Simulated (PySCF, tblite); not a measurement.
# H2Se: deprotonation, NMR shifts

Wanted: deprotonation, NMR shifts for H2Se (`[SeH2]`).

Programs: tblite 0.8.0 and PySCF 2.14.0, with routines of our own; each step states its level. All values are computed. Atoms count from 0.

### 1 The system as given

3 atoms, charge 0, multiplicity 1; geometry from: start built from the parent or by distance geometry.

### 2 Optimising the geometry with GFN2-xTB

The job: settings as JSON, then the geometry in Å.

```
{"job": {"kind": "relax", "xc": "GFN2-xTB", "basis": "xTB"}, "charge": 0, "multiplicity": 1}
Se     0.010300     0.593300    -0.005300
H     -1.248600    -0.293200    -0.023000
H      1.261300    -0.305200     0.003200
```

On the command line:

```bash
> OMP_NUM_THREADS=1 python redox_run.py task.json out
```

This one command runs all jobs of the session in turn.

Log:

```text
step      E/eV     max force
  0    -113.41803    1.359
  1    -113.46933    1.223
  2    -113.57617    2.353
  3    -113.64645    0.714
  4    -113.67263    0.676
  5    -113.72667    0.074
  6    -113.72708    0.025
  7    -113.72710    0.002
```

The steps of the relaxation:

```csv
step,energy from step 0 (eV),largest force (eV/Å)
0,0.0000,1.3588
1,-0.0513,1.2232
2,-0.1581,2.3530
3,-0.2284,0.7140
4,-0.2546,0.6760
5,-0.3086,0.0739
6,-0.3090,0.0250
7,-0.3091,0.0020
```

Close pairs (by a distance rule), those that changed most:

```csv
bond,before (Å),after (Å),change (Å)
Se0–H2,1.540,1.437,-0.103
Se0–H1,1.540,1.437,-0.102
```

The final coordinates are the input of the step that follows.

### 3 Infrared spectrum with GFN2-xTB

The job: settings as JSON, then the geometry in Å.

```
{"job": {"kind": "ir", "xc": "GFN2-xTB", "basis": "xTB"}, "charge": 0, "multiplicity": 1}
Se     0.010777     0.667805    -0.004894
H     -1.022261    -0.331580    -0.020844
H      1.034446    -0.341301     0.000631
```

Log:

```text
mode    cm-1     km/mol
  1     988.4     65.43
  2    2094.5    327.57
  3    2121.4    392.46
ZPE 31.128  H(298)-E 41.147  G(298)-E -24.104 kJ/mol  S 218.85 J/(mol K)
```

Hardware: 1 thread of Arm Neoverse V1, shared host.

The strongest bands and the atoms that carry them (share of the mass-weighted mode):

```csv
cm⁻¹,km/mol,atoms
988,65.4,"H1 49 %, H2 49 %"
2094,327.6,"H2 50 %, H1 49 %"
2121,392.5,"H1 49 %, H2 49 %"
```

### 4 Geometry optimisation at PBE0-D3(BJ)/ma-def2-SVP

The job: settings as JSON, then the geometry in Å.

```
{"job": {"xc": "PBE0", "basis": "ma-def2-SVP", "d3": "d3bj", "grid": 1, "kind": "geom"}, "charge": 0, "multiplicity": 1}
Se     0.010777     0.667805    -0.004894
H     -1.022261    -0.331580    -0.020844
H      1.034446    -0.341301     0.000631
```

Log:

```text
step   0  E = -2402.16882938  max force = 0.020515
step   1  E = -2402.16952006  max force = 0.009788
step   2  E = -2402.16972928  max force = 0.000719
step   3  E = -2402.16973038  max force = 0.000029
optimisation converged
```

Run time: 1.9 s. Hardware: 1 thread of Arm Neoverse V1, shared host.

The steps of the relaxation:

```csv
step,energy from step 0 (eV),largest force component (eV/Å)
0,0.0000,1.0549
1,-0.0188,0.5033
2,-0.0245,0.0370
3,-0.0245,0.0015
```

Close pairs (by a distance rule), those that changed most:

```csv
bond,before (Å),after (Å),change (Å)
Se0–H1,1.437,1.470,+0.032
Se0–H2,1.437,1.470,+0.032
```

The next job starts from the end point, and lists it.

```csv
at the end point,value
point group (found at 0.08 Å tolerance),C2v
"rotational constants (GHz, main isotopes)","244.1, 226.6, 117.5"
dipole moment (D),1.01
```

### 5 Harmonic vibrations (H2Se): PBE0-D3(BJ)/ma-def2-SVP

The job: settings as JSON, then the geometry in Å.

```
{"job": {"xc": "PBE0", "basis": "ma-def2-SVP", "d3": "d3bj", "grid": 2, "kind": "hessian"}, "charge": 0, "multiplicity": 1}
Se     0.010441     0.682453    -0.005542
H     -1.045845    -0.339250    -0.019762
H      1.057926    -0.348354    -0.000895
```

Log:

```text
coarse grid: 12280 points
cycle   1  E = -2402.1623799280  dE = -9.617e-01  |g| = 1.571e-01  |ddm| = 1.478e+00
cycle   2  E = -2402.1658474369  dE = -3.468e-03  |g| = 1.014e-01  |ddm| = 3.612e-01
cycle   3  E = -2402.1696146964  dE = -3.767e-03  |g| = 2.762e-02  |ddm| = 1.699e-01
cycle   4  E = -2402.1697289331  dE = -1.142e-04  |g| = 2.941e-03  |ddm| = 2.717e-02
cycle   5  E = -2402.1697302799  dE = -1.347e-06  |g| = 5.963e-04  |ddm| = 3.191e-03
final grid: 23824 points
cycle   6  E = -2402.1696952086  dE = -6.112e-08  |g| = 4.442e-04  |ddm| = 1.097e-03
cycle   7  E = -2402.1696952314  dE = -2.277e-08  |g| = 3.498e-04  |ddm| = 7.119e-04
cycle   8  E = -2402.1696952530  dE = -2.160e-08  |g| = 1.763e-05  |ddm| = 2.755e-04
cycle   9  E = -2402.1696952531  dE = -7.367e-11  |g| = 2.026e-06  |ddm| = 1.572e-05
converged SCF energy = -2402.1696952531

mode    cm-1
  1    1060.2
  2    2463.3
  3    2482.2
ZPE 35.922  H(298)-E 45.915  G(298)-E -19.469 kJ/mol  S 219.30 J/(mol K)
```

Run time: 4.6 s. Hardware: 1 thread of Arm Neoverse V1, shared host.

Zero-point energy 35.92 kJ/mol (xTB gave 31.13).

### 6 Single point (H₂Se): wB97X-D3(BJ)/ma-def2-TZVP

Geometry: PBE0-D3(BJ)/ma-def2-SVP.

The job: settings as JSON, then the geometry in Å.

```
{"job": {"kind": "sp", "xc": "wB97X", "basis": "ma-def2-TZVP", "d3": "d3bj", "grid": 2}, "charge": 0, "multiplicity": 1}
Se     0.010441     0.682453    -0.005542
H     -1.045845    -0.339250    -0.019762
H      1.057926    -0.348354    -0.000895
```

Log:

```text
coarse grid: 12280 points
cycle   1  E = -2402.6641515822  dE = -1.018e+00  |g| = 2.897e-01  |ddm| = 1.209e+00
cycle   2  E = -2402.6775612823  dE = -1.341e-02  |g| = 1.593e-01  |ddm| = 2.583e-01
cycle   3  E = -2402.6801975381  dE = -2.636e-03  |g| = 1.609e-02  |ddm| = 7.859e-02
cycle   4  E = -2402.6802899651  dE = -9.243e-05  |g| = 7.892e-03  |ddm| = 2.117e-02
cycle   5  E = -2402.6803076450  dE = -1.768e-05  |g| = 1.510e-03  |ddm| = 8.698e-03
cycle   6  E = -2402.6803090333  dE = -1.388e-06  |g| = 1.770e-04  |ddm| = 3.216e-03
final grid: 23824 points
cycle   7  E = -2402.6803264878  dE = -1.819e-08  |g| = 8.875e-05  |ddm| = 3.954e-04
cycle   8  E = -2402.6803264901  dE = -2.218e-09  |g| = 6.554e-05  |ddm| = 1.167e-04
converged SCF energy = -2402.6803264901
```

Wall time 0.57 s (1 thread of Arm Neoverse V1, shared host).

### 7 Geometry optimisation with GFN2-xTB

This step treats HSe−, `[SeH-]`.

The job: settings as JSON, then the geometry in Å.

```
{"job": {"kind": "relax", "xc": "GFN2-xTB", "basis": "xTB"}, "charge": -1, "multiplicity": 1}
Se     0.026700     0.676300    -0.010800
H      1.047200    -0.339700    -0.023900
```

Log:

```text
step      E/eV     max force
  0    -107.12324    1.147
  1    -107.15292    0.642
  2    -107.16280    0.214
  3    -107.16376    0.025
  4    -107.16378    0.001
```

Step by step:

```csv
step,energy from step 0 (eV),largest force (eV/Å)
0,0.0000,1.1470
1,-0.0297,0.6421
2,-0.0396,0.2136
3,-0.0405,0.0255
4,-0.0405,0.0014
```

The bond:

```csv
bond,before (Å),after (Å),change (Å)
Se0–H1,1.440,1.375,-0.065
```

The end geometry stands in the next job.

### 8 Harmonic vibrations with GFN2-xTB

The job: settings as JSON, then the geometry in Å.

```
{"job": {"kind": "ir", "xc": "GFN2-xTB", "basis": "xTB"}, "charge": -1, "multiplicity": 1}
Se     0.049789     0.653332    -0.011120
H      1.024091    -0.316696    -0.023614
```

Log:

```text
mode    cm-1     km/mol
  1    2468.9    455.92
ZPE 14.767  H(298)-E 23.444  G(298)-E -35.614 kJ/mol  S 198.08 J/(mol K)
```

The strongest bands and the atoms that carry them (share of the mass-weighted mode):

```csv
cm⁻¹,km/mol,atoms
2469,455.9,H1 99 %
```

### 9 Geometry optimisation at PBE0-D3(BJ)/ma-def2-SVP

This step treats HSe−, `[SeH-]`.

The job: settings as JSON, then the geometry in Å.

```
{"job": {"xc": "PBE0", "basis": "ma-def2-SVP", "d3": "d3bj", "grid": 1, "kind": "geom"}, "charge": -1, "multiplicity": 1}
Se     0.049789     0.653332    -0.011120
H      1.024091    -0.316696    -0.023614
```

Log:

```text
step   0  E = -2401.61551829  max force = 0.038413
step   1  E = -2401.62014494  max force = 0.006284
step   2  E = -2401.62032774  max force = 0.001510
step   3  E = -2401.62033787  max force = 0.000089
optimisation converged
```

It took 1.3 s on 1 thread of Arm Neoverse V1, shared host.

Step by step:

```csv
step,energy from step 0 (eV),largest force component (eV/Å)
0,0.0000,1.9753
1,-0.1259,0.3231
2,-0.1309,0.0776
3,-0.1311,0.0046
```

The bond:

```csv
bond,before (Å),after (Å),change (Å)
Se0–H1,1.375,1.477,+0.102
```

The final coordinates are the input of the step that follows.

```csv
at the end point,value
point group (found at 0.08 Å tolerance),Cinfv
"rotational constants (GHz, main isotopes)","232.8, 232.8"
```

### 10 Harmonic vibrations (HSe−, [SeH-], multiplicity 1): PBE0-D3(BJ)/ma-def2-SVP

The job: settings as JSON, then the geometry in Å.

```
{"job": {"xc": "PBE0", "basis": "ma-def2-SVP", "d3": "d3bj", "grid": 2, "kind": "hessian"}, "charge": -1, "multiplicity": 1}
Se     0.013976     0.689258    -0.010827
H      1.060396    -0.352660    -0.023672
```

Log:

```text
coarse grid: 9808 points
cycle   1  E = -2401.5661003152  dE = -1.014e+00  |g| = 3.178e-01  |ddm| = 1.233e+00
cycle   2  E = -2401.5574801184  dE =  8.620e-03  |g| = 4.272e-01  |ddm| = 1.461e+00
cycle   3  E = -2401.6199489197  dE = -6.247e-02  |g| = 5.494e-02  |ddm| = 6.850e-01
cycle   4  E = -2401.6203349059  dE = -3.860e-04  |g| = 3.371e-03  |ddm| = 4.218e-02
cycle   5  E = -2401.6203371021  dE = -2.196e-06  |g| = 1.409e-03  |ddm| = 8.258e-03
final grid: 18448 points
cycle   6  E = -2401.6203109849  dE = -1.852e-08  |g| = 1.447e-03  |ddm| = 4.443e-03
cycle   7  E = -2401.6203108775  dE =  1.074e-07  |g| = 1.707e-03  |ddm| = 4.534e-03
cycle   8  E = -2401.6203117362  dE = -8.587e-07  |g| = 1.517e-04  |ddm| = 2.315e-03
cycle   9  E = -2401.6203117409  dE = -4.748e-09  |g| = 6.642e-06  |ddm| = 1.394e-04
cycle  10  E = -2401.6203117409  dE = -2.137e-11  |g| = 1.238e-06  |ddm| = 1.367e-05
converged SCF energy = -2401.6203117409

mode    cm-1
  1    2404.1
ZPE 14.379  H(298)-E 23.056  G(298)-E -36.356 kJ/mol  S 199.27 J/(mol K)
```

Wall time 3.1 s (1 thread of Arm Neoverse V1, shared host).

Zero-point energy 14.38 kJ/mol (xTB gave 14.77).

### 11 Single point (HSe−, [SeH-], multiplicity 1): wB97X-D3(BJ)/ma-def2-TZVP

Geometry: PBE0-D3(BJ)/ma-def2-SVP.

The job: settings as JSON, then the geometry in Å.

```
{"job": {"kind": "sp", "xc": "wB97X", "basis": "ma-def2-TZVP", "d3": "d3bj", "grid": 2}, "charge": -1, "multiplicity": 1}
Se     0.013976     0.689258    -0.010827
H      1.060396    -0.352660    -0.023672
```

Log:

```text
coarse grid: 9808 points
cycle   1  E = -2402.0768420871  dE = -1.104e+00  |g| = 3.340e-01  |ddm| = 1.058e+00
cycle   2  E = -2402.1160479862  dE = -3.921e-02  |g| = 1.840e-01  |ddm| = 7.458e-01
cycle   3  E = -2402.1256686297  dE = -9.621e-03  |g| = 6.596e-02  |ddm| = 2.409e-01
cycle   4  E = -2402.1260221027  dE = -3.535e-04  |g| = 1.114e-02  |ddm| = 3.757e-02
cycle   5  E = -2402.1260880366  dE = -6.593e-05  |g| = 2.465e-03  |ddm| = 3.356e-02
cycle   6  E = -2402.1260930525  dE = -5.016e-06  |g| = 9.689e-04  |ddm| = 8.495e-03
final grid: 18448 points
cycle   7  E = -2402.1261058779  dE = -5.688e-07  |g| = 5.954e-04  |ddm| = 2.825e-03
cycle   8  E = -2402.1261059816  dE = -1.037e-07  |g| = 4.855e-04  |ddm| = 1.211e-03
cycle   9  E = -2402.1261060100  dE = -2.836e-08  |g| = 6.926e-05  |ddm| = 3.254e-04
cycle  10  E = -2402.1261060177  dE = -7.729e-09  |g| = 2.566e-05  |ddm| = 4.024e-04
converged SCF energy = -2402.1261060177
```

It took 0.51 s on 1 thread of Arm Neoverse V1, shared host.

### 12 Single point (H2Se): wB97X-D3(BJ)/ma-def2-TZVP in diethylether

Geometry: PBE0-D3(BJ)/ma-def2-SVP.

The job: settings as JSON, then the geometry in Å.

```
{"job": {"kind": "sp", "xc": "wB97X", "basis": "ma-def2-TZVP", "d3": "d3bj", "grid": 2, "solvent": "diethylether"}, "charge": 0, "multiplicity": 1}
Se     0.010441     0.682453    -0.005542
H     -1.045845    -0.339250    -0.019762
H      1.057926    -0.348354    -0.000895
```

Log:

```text
final grid: 23824 points
cycle   1  E = -2402.6828539722  dE = -1.884e-04  |g| = 6.430e-03  |ddm| = 3.947e-02
cycle   2  E = -2402.6828731708  dE = -1.920e-05  |g| = 3.416e-03  |ddm| = 1.486e-02
cycle   3  E = -2402.6828759763  dE = -2.805e-06  |g| = 1.377e-03  |ddm| = 4.153e-03
cycle   4  E = -2402.6828767076  dE = -7.313e-07  |g| = 3.165e-04  |ddm| = 2.737e-03
cycle   5  E = -2402.6828767913  dE = -8.366e-08  |g| = 3.639e-05  |ddm| = 1.172e-03
cycle   6  E = -2402.6828767926  dE = -1.308e-09  |g| = 3.809e-06  |ddm| = 1.445e-04
converged SCF energy = -2402.6828767926
```

Wall time 0.53 s (1 thread of Arm Neoverse V1, shared host).

[end of part 1 of 2]
